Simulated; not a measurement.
# VF4: the cost of one run

Program: an electronic-structure code. Level of theory: DFT PBE, scalar-relativistic, plane waves, PAW. These are calculated values, not measurements.

## Step 1: Starting point

The structure is cubic, space group Pm-3m (No. 221). The conventional cell has a = 4.179 Å, b = 4.179 Å, c = 4.179 Å, α = 90.00°, β = 90.00°, γ = 90.00°. V (site symmetry m-3m) is surrounded by 12 F at 2.96 Å. Around F (site symmetry 4/mmm) lie 10 F at 2.09 to 2.96 Å and 4 V at 2.96 Å. F (site symmetry m-3m) has 6 F at 2.09 Å as nearest neighbours.

Structure file:

```
CELL_PARAMETERS angstrom
4.17919 0.00000 0.00000
0.00000 4.17919 0.00000
0.00000 0.00000 4.17919
ATOMIC_POSITIONS crystal
V 0.00000 0.00000 0.00000
F 0.00000 0.50000 0.50000
F 0.50000 0.00000 0.50000
F 0.50000 0.50000 0.00000
F 0.50000 0.50000 0.50000
```

The cell is invented: random cell by space group and Wyckoff sites (Pm-3m, No. 221). The dimensions are guesses.

## Step 2: The guess as it stands, on a coarse mesh

The input, input.yaml:

```yaml
crystal:
  lattice:
    - [4.1791873, 0.0, 0.0]
    - [0.0, 4.1791873, 0.0]
    - [0.0, 0.0, 4.1791873]
  atoms:
    - { symbol: V, position: [0.0, 0.0, 0.0], spin: 2.0 }
    - { symbol: F, position: [0.0, 0.5, 0.5] }
    - { symbol: F, position: [0.5, 0.0, 0.5] }
    - { symbol: F, position: [0.5, 0.5, 0.0] }
    - { symbol: F, position: [0.5, 0.5, 0.5] }
basis:
  ecutwfc: 420
kpoints:
  mp_grid: { grid: [4, 4, 4] }
hamiltonian:
  xc: pbe
scf:
  occupations: { method: gaussian, width: 0.1 }
  lower_state_search: "off"
output:
  forces: true
  stress: true
  eigenvalues: true
  populations: true
magnetization:
  spin_polarized: true
```

On the command line:

```bash
$ dft run input.yaml --threads 1 --pin off --max-ram 2560MiB --backend cpu --events-out ev --progress --plain --runs-dir out
```

What time and memory should one allow on 1 thread of Arm Neoverse V2, shared host?

About 5.3 s, with a peak of 0.31 GiB.
